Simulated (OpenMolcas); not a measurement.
# Pa³⁺ in CaF2: CASSCF levels and susceptibility

Which state of Pa³⁺ lies lowest among these ligands, how large is the field, and what χT follows?

The numbers are computed with OpenMolcas 26.06 (state-averaged CASSCF, spin-orbit coupling by RASSI with atomic mean-field integrals), except any that are marked as measured or tabulated.

2 further runs of the same task are left out: 2 set aside as unsound or not needed.

### Step 1. Starting point

```
Species                           : Pa³⁺ (protactinium, Z = 91, 88 electrons)
Basis                             : ANO-RCC-VDZP [8s7p5d3f1g], 196 functions with the ligands
Scalar Hamiltonian                : DKH2, point nucleus
Inactive shells                   : 1s 2s 2p 3s 3p 3d 4s 4p 4d 4f 5s 5p 5d 6s 6p of the metal, and all ligand shells
Active space                      : 2 electrons in 7 orbitals (5f)
Some configurations of this space : 5f2
Orbitals                          : optimised for the highest spin of each parity, averaged over all roots
```

Outer shells as boxes (Hund's rule):

5f2
```
5f [↑ ][↑ ][  ][  ][  ][  ][  ]
```

Pa³⁺ is taken with its 8 nearest fluoride ions at 2.547 Å, on the cation site of CaF2 (a = 5.46294 Å). The rest of the host is ab initio model potentials to 7.6 Å and point charges beyond; the distance is set by hand, nothing relaxes, and no local charge compensation is placed. Ligand basis ANO-RCC-VDZP.

```xyz
21

Pa    0.0000    0.0000    0.0000
F     1.4705    1.4705    1.4705
F     1.4705    1.4705   -1.4705
F     1.4705   -1.4705    1.4705
F     1.4705   -1.4705   -1.4705
F    -1.4705    1.4705    1.4705
F    -1.4705    1.4705   -1.4705
F    -1.4705   -1.4705    1.4705
F    -1.4705   -1.4705   -1.4705
Ca    0.0000    2.7315   -2.7315
Ca    0.0000   -2.7315    2.7315
Ca    0.0000    2.7315    2.7315
Ca    0.0000   -2.7315   -2.7315
Ca    2.7315   -2.7315    0.0000
Ca   -2.7315    2.7315    0.0000
Ca    2.7315    0.0000   -2.7315
Ca   -2.7315    0.0000    2.7315
Ca    2.7315    0.0000    2.7315
Ca   -2.7315    0.0000   -2.7315
Ca    2.7315    2.7315    0.0000
Ca   -2.7315   -2.7315    0.0000
```

The work runs as a chain of OpenMolcas steps in one folder; each step below is one input file. Labels, J, g values, rates, χT and fits are worked out afterwards by a script from the matrices that RASSI stores.

### Step 2. Basis and integrals

The input, a.inp:

```
&GATEWAY
Basis set
Pa.ANO-RCC-VDZP.
Pa1 0.0 0.0 0.0 Angstrom
End of basis
Basis set
F.ANO-RCC-VDZP.
L1 1.470511 1.470511 1.470511 Angstrom
L2 1.470511 1.470511 -1.470511 Angstrom
L3 1.470511 -1.470511 1.470511 Angstrom
L4 1.470511 -1.470511 -1.470511 Angstrom
End of basis
Basis set
Ca.EMB-AIMP.Pascual.0s.0s.ECP.CaF2.
PseudoCharge
* 21 symmetry-unique lattice sites within 7.6 angstrom
End of basis
Basis set
F.EMB-AIMP.Pascual.0s.0s.ECP.CaF2.
PseudoCharge
* 40 symmetry-unique lattice sites within 7.6 angstrom
End of basis
Symmetry
XYZ
AngMom=0.0 0.0 0.0
AMFI
RICD
XField
1348 Angstrom 0
* Evjen-weighted lattice charges
&SEWARD
```

Started as:

```
> OMP_NUM_THREADS=1 MOLCAS_MEM=2457 MOLCAS_PROJECT=a pymolcas a.inp > a.log
```

The program printed:

```text
Basis set label: PA.ANO-RCC...8S7P5D3F1G.

      Electronic valence basis set:
      ------------------
      Associated Effective Charge  91.000000 au
      Associated Actual Charge     91.000000 au
      Nuclear Model: Point charge

      Shell  nPrim  nBasis  Cartesian Spherical Contaminant
         s      27       8        X
         p      24       7        X
         d      18       5                 X
         f      14       3                 X
         g       6       1                 X
                  Relativistic Douglas-Kroll-Hess integrals:
                    - DKH order of Hamiltonian: 2
                    - DKH order of Properties : 0
                  Atomic mean-field integrals
```

### Step 3. CASSCF: triplets, 21 roots

The input, a.inp:

```
&RASSCF
FileOrb=start.orb
Symmetry=1
Spin=3
nActEl=2 0 0
Inactive=41 42
Ras2=0 7
CIRoot=21 21 1
SDav=21
CIMx=300
Iter=150 100
PrWF=0.3
OrbListing=Nothing
MaxOrb=0
LevShft=1.0
>>> COPY $Project.JobIph JOB001
```

Started as:

```
> OMP_NUM_THREADS=1 MOLCAS_MEM=2457 MOLCAS_PROJECT=a pymolcas a.inp > a.log
```

start.orb holds start orbitals that the driver prepared beforehand, or those of the step before.

The program printed:

```text
Wave function specifications:
      -----------------------------

      Number of closed shell electrons         166
      Number of electrons in active shells       2
      Max number of holes in RAS1 space          0
      Max nr of electrons in RAS3 space          0
      Number of inactive orbitals               83
      Number of active orbitals                  7
      Number of secondary orbitals             106
      Spin quantum number                      1.0
      State symmetry                             1
Orbital specifications:
      -----------------------

      Symmetry species                           1   2
                                                ag  au
      Frozen orbitals                            0   0
      Inactive orbitals                         41  42
      Active orbitals                            0   7
      RAS1 orbitals                              0   0
      RAS2 orbitals                              0   7
      RAS3 orbitals                              0   0
      Secondary orbitals                        57  49
      Deleted orbitals                           0   0
      Number of basis functions                 98  98
      Number of CSFs                            21
      Number of root(s) required                21
      Iter CI   SX   CI       RASSCF       Energy    max ROT     max BLB   max BLB  Level Ln srch  Step   QN
          iter iter root      energy       change     param      element    value   shift minimum  type update
 Nr of preliminary CI iterations:   1
      Total energies have been shifted. Add               -27000.00 au
        1   1    9    0  -975.32452060    0.00E+00  -4.01E-02   23  63 1 -2.92E-01*  0.64   0.00    SX    NO
        2   1    9    0  -975.97504581   -6.51E-01*  1.62E-02   36  51 1 -4.76E-02*  0.71   0.00    SX    NO
        3   1    9    0  -976.04443315   -6.94E-02*  1.01E-02   36  51 1 -2.41E-02*  0.74   0.00    SX    NO
        4   1    8    0  -976.06356733   -1.91E-02*  6.45E-03   36  51 1 -1.32E-02*  0.75   0.00    SX    NO
        5   1    8    0  -976.06957664   -6.01E-03*  7.78E-03   35  51 1  7.98E-03*  0.76   2.32    LS   YES
        6   1    8    0  -976.07244774   -2.87E-03* -2.63E-03   22  59 2 -3.28E-03*  0.77   1.09    QN   YES
        7   1    7    0  -976.07266651   -2.19E-04* -1.90E-03   26  53 1  1.14E-03*  0.76   1.73    LS   YES
        8   1    7    0  -976.07271409   -4.76E-05* -4.42E-04   21  61 2 -1.45E-03*  0.76   1.02    QN   YES
        9   1    7    0  -976.07274748   -3.34E-05* -1.95E-04   26  53 1  5.85E-04*  0.76   1.44    LS   YES
       10   1    7    0  -976.07275095   -3.47E-06*  1.68E-04   18  59 1  7.04E-04*  0.76   1.00    QN   YES
       11   1    6    0  -976.07275462   -3.67E-06* -1.02E-04   21  58 2  2.29E-04*  0.76   1.61    LS   YES
       12   1    6    0  -976.07275524   -6.20E-07* -6.16E-05   17  60 2  2.43E-04*  0.76   1.01    QN   YES
       13   1    5    0  -976.07275554   -3.02E-07*  3.75E-05   20  60 2  5.55E-05   0.76   1.18    QN   YES
       14   1    5    0  -976.07275558   -3.73E-08*  2.94E-05   26  53 1  2.05E-05   0.76   2.50    QN   YES
       15   1    4    0  -976.07275559   -8.33E-09   6.37E-06   17  58 1  8.01E-06   0.76   1.13    QN   YES
      Convergence after 15 iterations
       16   1    4    0  -976.07275559   -5.02E-10   6.37E-06   21  61 2 -3.16E-06   0.76   1.13    QN   YES
      Natural orbitals and occupation numbers for root  1
      sym 2:   0.008235  -0.000000   0.591973   0.399792   0.008235   0.399792   0.591973
      Natural orbitals and occupation numbers for root  2
      sym 2:   0.015733   0.000000   0.015733   0.378830   0.378830   0.605437   0.605437
      Natural orbitals and occupation numbers for root  3
      sym 2:   0.580815  -0.000000   0.580815   0.003061   0.416124   0.416124   0.003061
::    RASSCF root number  1 Total energy: -27976.09669875
::    RASSCF root number  2 Total energy: -27976.09669875
::    RASSCF root number  3 Total energy: -27976.09669875
::    RASSCF root number  4 Total energy: -27976.09651664
::    RASSCF root number  5 Total energy: -27976.09651664
::    RASSCF root number  6 Total energy: -27976.09132670
::    RASSCF root number  7 Total energy: -27976.09132670
::    RASSCF root number  8 Total energy: -27976.09132670
::    RASSCF root number  9 Total energy: -27976.08799809
::    RASSCF root number 10 Total energy: -27976.08799809
::    RASSCF root number 11 Total energy: -27976.08799809
::    RASSCF root number 12 Total energy: -27976.08095048
::    RASSCF root number 13 Total energy: -27976.06966977
::    RASSCF root number 14 Total energy: -27976.06966977
::    RASSCF root number 15 Total energy: -27976.06966977
::    RASSCF root number 16 Total energy: -27976.06667998
::    RASSCF root number 17 Total energy: -27976.06667998
::    RASSCF root number 18 Total energy: -27976.06667998
::    RASSCF root number 19 Total energy: -27976.00558791
::    RASSCF root number 20 Total energy: -27976.00558791
::    RASSCF root number 21 Total energy: -27976.00558791
```

### Step 4. Reference wave functions, singlets, 28 roots

The input, a.inp:

```
&RASSCF
FileOrb=start.orb
Symmetry=1
Spin=1
nActEl=2 0 0
Inactive=41 42
Ras2=0 7
CIRoot=28 28 1
SDav=28
CIMx=300
Iter=150 100
PrWF=0.3
OrbListing=Nothing
MaxOrb=0
CIOnly
LevShft=1.0
>>> COPY $Project.JobIph JOB002
```

Started as:

```
> OMP_NUM_THREADS=1 MOLCAS_MEM=2457 MOLCAS_PROJECT=a pymolcas a.inp > a.log
```

The program printed:

```text
Wave function specifications:
      -----------------------------

      Number of closed shell electrons         166
      Number of electrons in active shells       2
      Max number of holes in RAS1 space          0
      Max nr of electrons in RAS3 space          0
      Number of inactive orbitals               83
      Number of active orbitals                  7
      Number of secondary orbitals             106
      Spin quantum number                      0.0
      State symmetry                             1
Orbital specifications:
      -----------------------

      Symmetry species                           1   2
                                                ag  au
      Frozen orbitals                            0   0
      Inactive orbitals                         41  42
      Active orbitals                            0   7
      RAS1 orbitals                              0   0
      RAS2 orbitals                              0   7
      RAS3 orbitals                              0   0
      Secondary orbitals                        57  49
      Deleted orbitals                           0   0
      Number of basis functions                 98  98
      Number of CSFs                            28
      Number of root(s) required                28
      Iter CI   SX   CI       RASSCF       Energy    max ROT     max BLB   max BLB  Level Ln srch  Step   QN
          iter iter root      energy       change     param      element    value   shift minimum  type update
 Nr of preliminary CI iterations:   1
        1   1    0    0-27976.02946763    0.00E+00   0.00E+00   45  52 2 -3.21E-03*  0.00   0.00    SX    NO
      Natural orbitals and occupation numbers for root  1
      sym 2:   0.091968  -0.000000   0.364708   0.247409   0.055345   1.034275   0.206296
      Natural orbitals and occupation numbers for root  2
      sym 2:   0.863867   0.000000   0.705591   0.171067   0.207825   0.018326   0.033324
      Natural orbitals and occupation numbers for root  3
      sym 2:   0.802029   0.001181   0.003567   0.282149   0.182491   0.001287   0.727295
::    RASSCF root number  1 Total energy: -27976.07624475
::    RASSCF root number  2 Total energy: -27976.07624475
::    RASSCF root number  3 Total energy: -27976.07134482
::    RASSCF root number  4 Total energy: -27976.07134482
::    RASSCF root number  5 Total energy: -27976.07134482
::    RASSCF root number  6 Total energy: -27976.06988765
::    RASSCF root number  7 Total energy: -27976.06988765
::    RASSCF root number  8 Total energy: -27976.06988765
::    RASSCF root number  9 Total energy: -27976.06286751
::    RASSCF root number 10 Total energy: -27976.03319772
::    RASSCF root number 11 Total energy: -27976.03319772
::    RASSCF root number 12 Total energy: -27976.02908839
::    RASSCF root number 13 Total energy: -27976.02908839
::    RASSCF root number 14 Total energy: -27976.02908839
::    RASSCF root number 15 Total energy: -27976.01974076
::    RASSCF root number 16 Total energy: -27976.01929913
::    RASSCF root number 17 Total energy: -27976.01929913
::    RASSCF root number 18 Total energy: -27976.01929913
::    RASSCF root number 19 Total energy: -27976.01910142
::    RASSCF root number 20 Total energy: -27976.01910142
::    RASSCF root number 21 Total energy: -27976.00503029
::    RASSCF root number 22 Total energy: -27976.00503029
::    RASSCF root number 23 Total energy: -27976.00503029
::    RASSCF root number 24 Total energy: -27976.00138920
::    RASSCF root number 25 Total energy: -27976.00138920
::    RASSCF root number 26 Total energy: -27976.00138920
::    RASSCF root number 27 Total energy: -27976.00047890
::    RASSCF root number 28 Total energy: -27975.89680059
```

CIOnly: the orbitals of an earlier block are kept, and only the CI is solved.

(Part 1 of 2 ends here.)

Time and hardware: the OpenMolcas run behind this (21 atoms in its input) needed 39 s on one thread of Arm Neoverse V2. The machine was shared with other jobs.
